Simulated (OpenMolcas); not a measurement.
**Pa³⁺ in CsCaF3: CASSCF levels and susceptibility**

Aim: the ligand-field states of Pa³⁺ in this surrounding, its lowest levels with spin-orbit coupling and its magnetic susceptibility.

Program: OpenMolcas 26.06. Level of theory: state-averaged CASSCF, spin-orbit coupling by RASSI with atomic mean-field integrals. These are calculated values, not measurements, unless marked.

1 further run of the same task is left out (set aside as unsound or not needed).

## (1) What is computed

- Species: Pa³⁺ (protactinium, Z = 91, 88 electrons)
- Basis: ANO-RCC-VDZP [8s7p5d3f1g], 192 functions with the ligands
- Scalar Hamiltonian: DKH2, point nucleus
- Inactive shells: 1s 2s 2p 3s 3p 3d 4s 4p 4d 4f 5s 5p 5d 6s 6p of the metal, and all ligand shells
- Active space: 2 electrons in 7 orbitals (5f)
- Some configurations of this space: 5f²
- Orbitals: optimised for the highest spin of each parity, averaged over all roots

Outer shells as boxes (Hund's rule):

5f2
```
5f [↑ ][↑ ][  ][  ][  ][  ][  ]
```

Pa³⁺ is taken with its 6 nearest fluoride ions at 2.263 Å, on the cation site of CsCaF3 (a = 4.526 Å). The rest of the host is ab initio model potentials to 7.6 Å, with orthogonalisation functions on the cations behind the ligands, and point charges beyond; the distance is set by hand, nothing relaxes, and no local charge compensation is placed. Ligand basis ANO-RCC-VDZP.

```xyz
15

Pa    0.0000    0.0000    0.0000
F     2.2630    0.0000    0.0000
F     0.0000    2.2630    0.0000
F    -2.2630    0.0000    0.0000
F     0.0000   -2.2630    0.0000
F     0.0000    0.0000    2.2630
F     0.0000    0.0000   -2.2630
Cs    2.2630   -2.2630   -2.2630
Cs   -2.2630    2.2630    2.2630
Cs    2.2630   -2.2630    2.2630
Cs   -2.2630    2.2630   -2.2630
Cs    2.2630    2.2630   -2.2630
Cs   -2.2630   -2.2630    2.2630
Cs    2.2630    2.2630    2.2630
Cs   -2.2630   -2.2630   -2.2630
```

The work runs as a chain of OpenMolcas steps in one folder; each step below is one input file. Labels, J, g values, rates, χT and fits are worked out afterwards by a script from the matrices that RASSI stores.

## (2) One- and two-electron integrals

File a.inp:

```
&GATEWAY
Basis set
Pa.ANO-RCC-VDZP.
Pa1 0.0 0.0 0.0 Angstrom
End of basis
Basis set
F.ANO-RCC-VDZP.
L1 2.263000 0.000000 0.000000 Angstrom
L2 0.000000 2.263000 0.000000 Angstrom
L3 0.000000 0.000000 2.263000 Angstrom
End of basis
Basis set
Ca.EMB-AIMP.Lopez-Moraza.10s7p.1s1p.ECP.CsCaF3.
PseudoCharge
* 3 symmetry-unique lattice sites within 7.6 angstrom
End of basis
Basis set
Cs.EMB-AIMP.Lopez-Moraza.0s.0s.ECP.CsCaF3.
PseudoCharge
* 16 symmetry-unique lattice sites within 7.6 angstrom
End of basis
Basis set
Ca.EMB-AIMP.Lopez-Moraza.0s.0s.ECP.CsCaF3.
PseudoCharge
* 6 symmetry-unique lattice sites within 7.6 angstrom
End of basis
Basis set
F.EMB-AIMP.Lopez-Moraza.0s.0s.ECP.CsCaF3.
PseudoCharge
* 27 symmetry-unique lattice sites within 7.6 angstrom
End of basis
Symmetry
XYZ
AngMom=0.0 0.0 0.0
AMFI
RICD
XField
1537 Angstrom 0
* Evjen-weighted lattice charges
&SEWARD
```

Run with:

```
> OMP_NUM_THREADS=1 MOLCAS_MEM=2457 MOLCAS_PROJECT=a pymolcas a.inp > a.log
```

The program printed:

```text
Basis set label: PA.ANO-RCC...8S7P5D3F1G.

      Electronic valence basis set:
      ------------------
      Associated Effective Charge  91.000000 au
      Associated Actual Charge     91.000000 au
      Nuclear Model: Point charge

      Shell  nPrim  nBasis  Cartesian Spherical Contaminant
         s      27       8        X
         p      24       7        X
         d      18       5                 X
         f      14       3                 X
         g       6       1                 X
                  Relativistic Douglas-Kroll-Hess integrals:
                    - DKH order of Hamiltonian: 2
                    - DKH order of Properties : 0
                  Atomic mean-field integrals
```

## (3) Reference wave functions, triplets, 21 roots

File a.inp:

```
&RASSCF
FileOrb=start.orb
Symmetry=1
Spin=3
nActEl=2 0 0
Inactive=36 37
Ras2=0 7
CIRoot=21 21 1
SDav=21
CIMx=300
Iter=150 100
PrWF=0.3
OrbListing=Nothing
MaxOrb=0
LevShft=1.0
>>> COPY $Project.JobIph JOB001
```

Run with:

```
> OMP_NUM_THREADS=1 MOLCAS_MEM=2457 MOLCAS_PROJECT=a pymolcas a.inp > a.log
```

start.orb holds start orbitals that the driver prepared beforehand, or those of the step before.

The program printed (excerpt; [...] marks lines left out):

```text
[...]
      Number of active orbitals                  7
[...]
      Spin quantum number                      1.0
[...]
      Active orbitals                            0   7
[...]
      Number of CSFs                            21
      Number of root(s) required                21
[...]
      Convergence after 14 iterations
[...]
      Natural orbitals and occupation numbers for root  1
      sym 2:   0.026844   0.511413   0.461743   0.000000   0.461743   0.511413   0.026844
      Natural orbitals and occupation numbers for root  2
      sym 2:   0.523509   0.523509   0.021544   0.021544   0.454946   0.454946   0.000000
      Natural orbitals and occupation numbers for root  3
      sym 2:  -0.000000   0.519039   0.519039   0.023093   0.023093   0.457868   0.457868
::    RASSCF root number  1 Total energy: -27776.99882879
::    RASSCF root number  2 Total energy: -27776.99882879
::    RASSCF root number  3 Total energy: -27776.99882879
[...]
::    RASSCF root number 18 Total energy: -27776.95764002
::    RASSCF root number 19 Total energy: -27776.89853734
::    RASSCF root number 20 Total energy: -27776.89853734
::    RASSCF root number 21 Total energy: -27776.89853734
```

## (4) CASSCF: singlets, 28 roots

File a.inp:

```
&RASSCF
FileOrb=start.orb
Symmetry=1
Spin=1
nActEl=2 0 0
Inactive=36 37
Ras2=0 7
CIRoot=28 28 1
SDav=28
CIMx=300
Iter=150 100
PrWF=0.3
OrbListing=Nothing
MaxOrb=0
CIOnly
LevShft=1.0
>>> COPY $Project.JobIph JOB002
```

The program printed (excerpt; [...] marks lines left out):

```text
[...]
      Number of active orbitals                  7
[...]
      Spin quantum number                      0.0
[...]
      Active orbitals                            0   7
[...]
      Number of CSFs                            28
      Number of root(s) required                28
[...]
      Natural orbitals and occupation numbers for root  1
      sym 2:   0.090563   1.726773   0.000513   0.090563   0.000513   0.000513   0.090563
      Natural orbitals and occupation numbers for root  2
      sym 2:   0.030989  -0.000000   1.041407   0.036900   0.030739   0.767861   0.092103
      Natural orbitals and occupation numbers for root  3
      sym 2:   0.025886   0.022941   0.508598  -0.000000   1.170716   0.232085   0.039775
::    RASSCF root number  1 Total energy: -27776.97601313
::    RASSCF root number  2 Total energy: -27776.97391472
::    RASSCF root number  3 Total energy: -27776.97391472
[...]
::    RASSCF root number 25 Total energy: -27776.89148417
::    RASSCF root number 26 Total energy: -27776.88235671
::    RASSCF root number 27 Total energy: -27776.88235671
::    RASSCF root number 28 Total energy: -27776.78987244
```

CIOnly: the orbitals of an earlier block are kept, and only the CI is solved.

## (5) State interaction with spin-orbit coupling

File a.inp:

```
&RASSI
NrOfJobIphs=2 21 27
1 2 3 4 5 6 7 8 9 10 11 12 13 14 15 16 17 18 19 20 21
1 2 3 4 5 6 7 8 9 10 11 12 13 14 15 16 17 18 19 20 21 22 23 24 25 26 27
IphNames
JOB001
JOB002
EJob
SpinOrbit
DIPRint=1.0
SOCoupling=1000.0
Subsets=2
Property=9
'ANGMOM' 1 'ANGMOM' 2 'ANGMOM' 3 'MLTPL  1' 1 'MLTPL  1' 2 'MLTPL  1' 3
'AMFI' 1 'AMFI' 2 'AMFI' 3
SOProperty=3
'ANGMOM' 1 'ANGMOM' 2 'ANGMOM' 3
```

The program printed:

```text
SPIN-FREE ENERGIES:
  (Shifted by EMIN (a.u.) =     -27776.9988287865)

 SF State       Relative EMIN(au)   Rel lowest level(eV)    D:o, cm**(-1)

     1             0.0000000000        0.0000000000              0.0000
     2             0.0000000000        0.0000000000              0.0000
     3             0.0000000000        0.0000000000              0.0000
     4             0.0083751905        0.2279005447           1838.1419
     5             0.0083751905        0.2279005447           1838.1419
     6             0.0083751905        0.2279005447           1838.1419
     7             0.0124954244        0.3400178189           2742.4287
     8             0.0124954244        0.3400178189           2742.4287
     9             0.0124954244        0.3400178189           2742.4287
    10             0.0195528897        0.5320612344           4291.3633
    11             0.0195528897        0.5320612344           4291.3633
    22             0.0228156590        0.6208457101           5007.4584
    23             0.0249140716        0.6779464246           5468.0067
    24             0.0249140716        0.6779464246           5468.0067
    25             0.0258607291        0.7037062888           5675.7740
    26             0.0258607291        0.7037062888           5675.7740
    27             0.0258607291        0.7037062888           5675.7740
    12             0.0351464602        0.9563839037           7713.7564
    13             0.0351464602        0.9563839037           7713.7564
    14             0.0351464602        0.9563839037           7713.7564
    15             0.0375629230        1.0221392076           8244.1087
    16             0.0375629230        1.0221392076           8244.1087
    17             0.0375629230        1.0221392076           8244.1087
    28             0.0401624014        1.0928746165           8814.6282
    29             0.0401624014        1.0928746165           8814.6282
    30             0.0401624014        1.0928746165           8814.6282
    18             0.0411887696        1.1208035183           9039.8900
    31             0.0660215532        1.7965379848          14490.0561
    32             0.0660215532        1.7965379848          14490.0561
    33             0.0660215532        1.7965379848          14490.0561
    34             0.0825404213        2.2460392837          18115.5285
    35             0.0825404213        2.2460392837          18115.5285
    36             0.0835166654        2.2726042402          18329.7894
    37             0.0850026363        2.3130395677          18655.9223
    38             0.0850026363        2.3130395677          18655.9223
    39             0.0850026363        2.3130395677          18655.9223
    40             0.0854551982        2.3253544052          18755.2481
    41             0.0854551982        2.3253544052          18755.2481
    42             0.0854551982        2.3253544052          18755.2481
    43             0.0958237937        2.6074982624          21030.8918
Eigenvalues of complex Hamiltonian:
   -----------------------------------
  (Shifted by EMIN (a.u.) =     -27776.9988287865)

 SO State       Relative EMIN(au)   Rel lowest level(eV)    D:o, cm**(-1)

     1            -0.0240642969        0.0000000000              0.0000
     2            -0.0180409891        0.1639025543           1321.9633
     3            -0.0180409890        0.1639025567           1321.9633
     4            -0.0180409890        0.1639025556           1321.9633
     5            -0.0148438200        0.2509019571           2023.6608
     6            -0.0148438201        0.2509019546           2023.6607
     7            -0.0082038862        0.4315837609           3480.9578
     8            -0.0082038862        0.4315837600           3480.9578
     9            -0.0082038862        0.4315837600           3480.9578
    10             0.0013181442        0.6906914082           5570.8019
    11             0.0013181442        0.6906914071           5570.8019
    12             0.0013181442        0.6906914080           5570.8019
    13             0.0017159142        0.7015152795           5658.1023
    14             0.0017159142        0.7015152799           5658.1023
    15             0.0042947411        0.7716887348           6224.0894
    16             0.0042947411        0.7716887367           6224.0894
    17             0.0042947412        0.7716887378           6224.0894
    18             0.0084486973        0.8847236428           7135.7774
    19             0.0084486974        0.8847236436           7135.7774
    20             0.0084486974        0.8847236439           7135.7774
    21             0.0124376584        0.9932688028           8011.2532
    22             0.0154915386        1.0763691173           8681.5024
    23             0.0154915386        1.0763691167           8681.5024
    24             0.0154915385        1.0763691156           8681.5024
    25             0.0183810686        1.1549972341           9315.6809
    26             0.0183810686        1.1549972351           9315.6809
    27             0.0208233281        1.2214544993           9851.6949
    28             0.0208233281        1.2214544996           9851.6949
    29             0.0210090106        1.2265071796           9892.4475
    30             0.0210090106        1.2265071794           9892.4475
    31             0.0210090107        1.2265071801           9892.4476
    32             0.0219336498        1.2516678935          10095.3824
    33             0.0219336498        1.2516678941          10095.3824
    34             0.0219336499        1.2516678963          10095.3824
    35             0.0249950884        1.3349738804          10767.2905
    36             0.0258124204        1.3572146178          10946.6741
    37             0.0258124204        1.3572146182          10946.6741
    38             0.0258124204        1.3572146188          10946.6741
    39             0.0287711543        1.4377258683          11596.0412
    40             0.0287711543        1.4377258677          11596.0412
    41             0.0287711543        1.4377258686          11596.0412
Weights of the five most important spin-orbit-free states for each spin-orbit state.

 SO State  Total energy (au)           Spin-free states, spin, and weights
 -------------------------------------------------------------------------------------------------------
    1        -0.024064       2 1.0  0.3083    3 1.0  0.3083    1 1.0  0.3083   22 0.0  0.0713   36 0.0  0.0016
    2        -0.018041       3 1.0  0.3213    2 1.0  0.3120    7 1.0  0.1035    8 1.0  0.1030   10 1.0  0.0486
    3        -0.018041       1 1.0  0.3159    3 1.0  0.2988    8 1.0  0.1035    9 1.0  0.1035   11 1.0  0.0490
    4        -0.018041       1 1.0  0.3174    2 1.0  0.3027    7 1.0  0.1035    9 1.0  0.1030   25 0.0  0.0323
    5        -0.014844       9 1.0  0.2492    6 1.0  0.1656    2 1.0  0.1179    8 1.0  0.1175   24 0.0  0.1112
    6        -0.014844       7 1.0  0.2362    4 1.0  0.1759    8 1.0  0.1435    1 1.0  0.1282   23 0.0  0.1112
    7        -0.008204       5 1.0  0.3311    6 1.0  0.3303   11 1.0  0.2123   29 0.0  0.0440   10 1.0  0.0169
    8        -0.008204       4 1.0  0.3305    6 1.0  0.2799   10 1.0  0.1291   11 1.0  0.1001    5 1.0  0.0510
    9        -0.008204       4 1.0  0.3309    5 1.0  0.2793   10 1.0  0.1978    6 1.0  0.0512   30 0.0  0.0370
   10         0.001318       3 1.0  0.2949    2 1.0  0.2869   11 1.0  0.1022    7 1.0  0.0919    8 1.0  0.0919
   11         0.001318       1 1.0  0.2893    3 1.0  0.2681   10 1.0  0.1030    9 1.0  0.0919    8 1.0  0.0918
   12         0.001318       1 1.0  0.2926    2 1.0  0.2704    9 1.0  0.0919    7 1.0  0.0918   11 1.0  0.0558
```

Time for these steps: 40 s (1 thread of Arm Neoverse V1, shared host).

Spin-free states, with their symmetry labels:

```
state  degeneracy  E (cm-1)  free-ion L (%)
  3T1           3         0          H (98)
  3T1           3      1838          H (54)
  3T2           3      2742          H (98)
   3E           2      4291         H (100)
  1A1           1      5007          G (84)
   1E           2      5468          G (94)
  1T1           3      5676          G (89)
  3T2           3      7714          F (98)
  3T1           3      8244          F (50)
  1T2           3      8815          G (93)
  3A2           1      9040         F (100)
  1T2           3     14490          D (91)
   1E           2     18116          D (72)
  1A1           1     18330          I (84)
  1T1           3     18656          I (89)
  1T2           3     18755          I (96)
  1A2           1     21031         I (100)
  3T1           3     22011          P (95)
  1T2           3     23559          I (89)
   1E           2     25563          I (68)
```

With spin-orbit coupling:

| E (cm-1) | Degeneracy | Label | 2S+1 | J | abs mJ (%) |
| --- | --- | --- | --- | --- | --- |
| 0.0 | 1 | A1 | 3 | 4.01 | 0 (58) |
| 1322 | 3 | T1 | 3 | 4.12 | 1 (56) |
| 2024 | 2 | E | 3 | 3.88 | 2 (49) |
| 3481 | 3 | T2 | 3 | 3.74 | 3 (48) |
| 5571 | 3 | T2 | 3 | 4.71 | 1 (36) |
| 5658 | 2 | E | 3 | 4.10 | 2 (49) |
| 6224 | 3 | T1 | 3 | 4.89 | 1 (33) |
| 7136 | 3 | T1 | 3 | 4.47 | 3 (42) |
| 8011 | 1 | A1 | 3 | 4.56 | 4 (51) |
| 8682 | 3 | T2 | 3 | 3.63 | 1 (43) |
| 9316 | 2 | E | 3 | 4.91 | 0 (40) |
| 9852 | 2 | E | 3 | 4.49 | 2 (41) |
| 9892 | 3 | T1 | 3 | 4.82 | 4 (32) |
| 10095 | 3 | T2 | 3 | 5.27 | 1 (44) |
| 10767 | 1 | A2 | 3 | 5.06 | 2 (81) |
| 10947 | 3 | T2 | 3 | 4.48 | 1 (39) |
| 11596 | 3 | T1 | 3 | 3.84 | 1 (34) |
| 11622 | 2 | E | 3 | 4.38 | 2 (46) |
| 12549 | 1 | A2 | 3 | 4.30 | 2 (88) |
| 12835 | 1 | A1 | 1 | 4.85 | 4 (58) |
| 12988 | 3 | T2 | 3 | 4.21 | 3 (50) |
| 13870 | 3 | T2 | 3 | 4.98 | 2 (31) |
| 14110 | 3 | T1 | 3 | 4.98 | 3 (30) |
| 16121 | 1 | A1 | 3 | 5.06 | 4 (65) |

Powder χT (cm³ K/mol): 0.00 at 2 K, 0.01 at 5 K, 0.01 at 10 K, 0.03 at 20 K, 0.06 at 50 K, 0.13 at 100 K, 0.19 at 150 K, 0.25 at 200 K, 0.32 at 250 K, 0.38 at 300 K.

The orbitals of the open shell are 95 to 100 % metal; the Mulliken charge of the metal is +2.31 e.

## (6) Summary of results

| quantity | value |
| --- | --- |
| method | CASSCF |
| spin-free ground state | 3T1, 3-fold in its orbital part |
| first state of the same spin within the active space | 3T1 at 1840 cm⁻¹ |
| lowest level | 1-fold A1 |
| next level | 1322.0 cm⁻¹ |
| χT at 300 K | 0.38 cm³ K/mol |
| effective moment at 300 K | 1.74 μB |

**Reading.** The spin-free ground state (3T1) comes to 98 % from free-ion H terms and keeps the highest spin of the shell. The singlets rest on orbitals optimised for another spin in at least one step, which raises them against the optimised states. Not all states of the active space went into the spin-orbit step. Spin-orbit splittings of 6p shells come out too small at this level.
